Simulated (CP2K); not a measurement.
# C8H16 (diisobutylene) at PM3

What is the vertical ionisation energy of C8H16 (diisobutylene) at PM3? 

The calculation is run with CP2K 2026.2.

**1. The molecule**

The species is C8H16 (24 atoms), meant as a singlet with charge 0. As SMILES, `C=C(C)CC(C)(C)C`. The coordinates come from a GFN2-xTB relaxation. This is one conformer, not always the lowest.

Some bond lengths: C1–C2 1.324 Å, C2–C3 1.500 Å, C2–C4 1.506 Å, C4–C5 1.547 Å, C5–C6 1.532 Å, C5–C7 1.529 Å, C5–C8 1.529 Å, C1–H9 1.077 Å, C1–H10 1.078 Å, C3–H11 1.091 Å, C3–H12 1.087 Å, C3–H13 1.087 Å, C4–H14 1.093 Å, C4–H15 1.092 Å, C6–H16 1.088 Å, C6–H17 1.088 Å. Some angles: C1–C2–C3 121.5°, C1–C2–C4 122.2°, C3–C2–C4 116.2°, C2–C4–C5 115.4°, C4–C5–C6 107.9°, C4–C5–C7 111.1°, C4–C5–C8 110.7°, C6–C5–C7 109.1°, C6–C5–C8 109.0°, C7–C5–C8 109.1°.

**2. The energy at PM3**

mol.inp reads:

```
&global
   project mol
   run_type ENERGY
   print_level MEDIUM
&end

&force_eval
   method QUICKSTEP
   &dft
      charge 0
      multiplicity 1
      ! Quickstep
      &qs
         method PM3
         eps_default 1.0E-10
         &se
            &coulomb
               cutoff [angstrom] 50
               rc_range [angstrom] 0
            &end
            &exchange
               cutoff [angstrom] 50
               rc_range [angstrom] 0
            &end
         &end
      &end
      &poisson
         periodic NONE
         poisson_solver ANALYTIC
      &end
      &scf
         scf_guess ATOMIC
         eps_scf 1.0E-07
         max_scf 150
         &diagonalization
            algorithm STANDARD
         &end
         &mixing
            method DIRECT_P_MIXING
            alpha 0.4
         &end
      &end
      ! extra output
      &print
         &moments
            periodic F
            reference COM
            max_moment 1
         &end
         &mo ON
            energies T
            occupation_numbers T
            ndigits 6
            &each
               qs_scf 0
            &end
            add_last NUMERIC
         &end
         &hirshfeld OFF
         &end
      &end
   &end
   &subsys
      &cell
         abc [angstrom] 20.7 20.3 21.9
         periodic NONE
      &end
      &coord
         C      1.469020    -1.406790    -1.418110
         C      0.429510    -0.586320    -1.440860
         C      0.231310     0.396230    -2.556680
         C     -0.652000    -0.631410    -0.393690
         C     -0.353500     0.156270     0.904170
         C     -1.595220     0.077930     1.797840
         C     -0.049860     1.623610     0.598780
         C      0.834560    -0.455530     1.646450
         H      1.595290    -2.152260    -0.651700
         H      2.236810    -1.370820    -2.173310
         H     -0.615110     0.083310    -3.170120
         H      1.112310     0.450950    -3.191760
         H      0.009150     1.389580    -2.173900
         H     -0.831530    -1.671920    -0.113160
         H     -1.575070    -0.236770    -0.824100
         H     -1.423640     0.605890     2.733330
         H     -1.837680    -0.956980     2.029990
         H     -2.454710     0.528120     1.305350
         H      0.865910     1.713260     0.019620
         H      0.080710     2.179010     1.525690
         H     -0.866600     2.080850     0.043540
         H      0.643220    -1.499520     1.884760
         H      1.735310    -0.396810     1.041090
         H      1.011790     0.080110     2.576790
      &end
      &topology
         &center_coordinates
         &end
      &end
   &end
&end
```

Launch:

```sh
OMP_NUM_THREADS=1 cp2k.psmp mol.inp > mol.out
```

Log:

```text
CP2K| version string:                                       CP2K version 2026.2
[...]
 GLOBAL| Method name                                                        CP2K
[...]
 GLOBAL| Run type                                                         ENERGY
[...]
                             - Atoms:                                         24
[...]
                             - Spherical basis functions:                     48
[...]
 Number of electrons:                                                         48
[...]
     1 P_Mix/Diag. 0.40E+00    0.0     0.81742622       -28.9896691144 -2.90E+01
[...]
    17 DIIS/Diag.  0.24E-07    0.0     0.00000003       -43.9298243624 -2.56E-13
  *** SCF run converged in    17 steps ***
  Core-core repulsion energy [eV]:                           5390.52520509629721
  Core Hamiltonian energy [eV]:                             -1752.05315239436391
  Two-electron integral energy [eV]:                        -9667.72673235623552
  Electronic energy [eV]:                                   -6585.91651857248144
  Total energy [eV]:                                        -1195.39131347618422
  Atomic reference energy [eV]:                              1194.44610357186525
  Heat of formation [kcal/mol]:                               -21.79705993670603
[...]
 SE_DIPOLE| Moment [Debye]          0.21871456      -0.20022993       0.00746862
 SE_DIPOLE| Derivative [a.u.]       0.00000000       0.00000000       0.00000000
 ENERGY| Total FORCE_EVAL ( QS ) energy [hartree]            -43.929824362393362
[...]
```

Run time: 0.28 s. Hardware: 1 thread of Arm Neoverse V1, shared host.

**3. The doublet cation at the same level**

mol.inp reads:

```
&GLOBAL
  PROJECT_NAME mol
  RUN_TYPE ENERGY
  PRINT_LEVEL MEDIUM
&END GLOBAL

&FORCE_EVAL
  METHOD Quickstep
  &DFT
    CHARGE 1
    MULTIPLICITY 2
    SPIN_POLARIZED T
    # Quickstep
    &QS
      METHOD PM3
      EPS_DEFAULT 1.0E-10
      &SE
        &COULOMB
          CUTOFF [angstrom] 50
          RC_RANGE [angstrom] 0
        &END COULOMB
        &EXCHANGE
          CUTOFF [angstrom] 50
          RC_RANGE [angstrom] 0
        &END EXCHANGE
      &END SE
    &END QS
    &POISSON
      PERIODIC NONE
      POISSON_SOLVER ANALYTIC
    &END POISSON
    # self-consistent field
    &SCF
      SCF_GUESS ATOMIC
      EPS_SCF 1.0E-07
      MAX_SCF 100
      ADDED_MOS 2
      &DIAGONALIZATION
        ALGORITHM STANDARD
      &END DIAGONALIZATION
      &MIXING
        METHOD DIRECT_P_MIXING
        ALPHA 0.4
      &END MIXING
    &END SCF
    # extra output
    &PRINT
      &MOMENTS
        PERIODIC F
        REFERENCE COM
        MAX_MOMENT 1
      &END MOMENTS
      &MO ON
        ENERGIES T
        OCCUPATION_NUMBERS T
        NDIGITS 6
        &EACH
          QS_SCF 0
        &END EACH
        ADD_LAST NUMERIC
      &END MO
      &HIRSHFELD OFF
      &END HIRSHFELD
    &END PRINT
  &END DFT
  # structure
  &SUBSYS
    # box in angstrom
    &CELL
      ABC 20.7 20.3 21.9
      PERIODIC NONE
    &END CELL
    &COORD
      C      1.469020    -1.406790    -1.418110
      C      0.429510    -0.586320    -1.440860
      C      0.231310     0.396230    -2.556680
      C     -0.652000    -0.631410    -0.393690
      C     -0.353500     0.156270     0.904170
      C     -1.595220     0.077930     1.797840
      C     -0.049860     1.623610     0.598780
      C      0.834560    -0.455530     1.646450
      H      1.595290    -2.152260    -0.651700
      H      2.236810    -1.370820    -2.173310
      H     -0.615110     0.083310    -3.170120
      H      1.112310     0.450950    -3.191760
      H      0.009150     1.389580    -2.173900
      H     -0.831530    -1.671920    -0.113160
      H     -1.575070    -0.236770    -0.824100
      H     -1.423640     0.605890     2.733330
      H     -1.837680    -0.956980     2.029990
      H     -2.454710     0.528120     1.305350
      H      0.865910     1.713260     0.019620
      H      0.080710     2.179010     1.525690
      H     -0.866600     2.080850     0.043540
      H      0.643220    -1.499520     1.884760
      H      1.735310    -0.396810     1.041090
      H      1.011790     0.080110     2.576790
    &END COORD
    &TOPOLOGY
      &CENTER_COORDINATES
      &END CENTER_COORDINATES
    &END TOPOLOGY
  &END SUBSYS
&END FORCE_EVAL
```

Launch:

```sh
OMP_NUM_THREADS=1 cp2k.psmp -i mol.inp > mol.out 2>&1
```

Log:

```text
CP2K| version string:                                       CP2K version 2026.2
[...]
 GLOBAL| Method name                                                        CP2K
[...]
 GLOBAL| Run type                                                         ENERGY
[...]
                             - Atoms:                                         24
[...]
                             - Spherical basis functions:                     48
[...]
 Number of electrons:                                                         24
[...]
     1 P_Mix/Diag. 0.40E+00    0.0     0.40697480       -28.6300227415 -2.86E+01
[...]
    26 DIIS/Diag.  0.68E-07    0.0     0.00000010       -43.5814924767 -5.68E-14
  *** SCF run converged in    26 steps ***
  Core-core repulsion energy [eV]:                           5390.52520509629721
  Core Hamiltonian energy [eV]:                             -1727.60546296295865
  Two-electron integral energy [eV]:                        -9697.66492591707174
  Electronic energy [eV]:                                   -6576.43792592149384
  Total energy [eV]:                                        -1185.91272082519663
  Atomic reference energy [eV]:                              1194.44610357186525
  Heat of formation [kcal/mol]:                               196.78449658865480
[...]
 SE_DIPOLE| Moment [Debye]         -2.27261314       2.49131321       5.22953848
 SE_DIPOLE| Derivative [a.u.]       0.00000000       0.00000000       0.00000000
 ENERGY| Total FORCE_EVAL ( QS ) energy [hartree]            -43.581492476703403
[...]
```

Wall time 0.36 s (1 thread of Arm Neoverse V1, shared host).

**4. Summary of results**

At PM3:

```
                                          quantity           value
                       singlet C8H16: total energy    -43.92982 Eh
                      singlet C8H16: dipole moment          0.30 D
                        singlet C8H16: HOMO energy        -9.85 eV
                  singlet C8H16: heat of formation  -21.8 kcal/mol
                      doublet cation: total energy    -43.58149 Eh
doublet cation: HOMO energy (highest over α and β)       -16.10 eV
 doublet cation: LUMO energy (lowest over α and β)        -9.10 eV
                 doublet cation: heat of formation  196.8 kcal/mol
vertical ionisation energy (to the doublet cation)        9.479 eV
```

In words: Removing an electron at fixed nuclei costs 9.48 eV (915 kJ/mol).
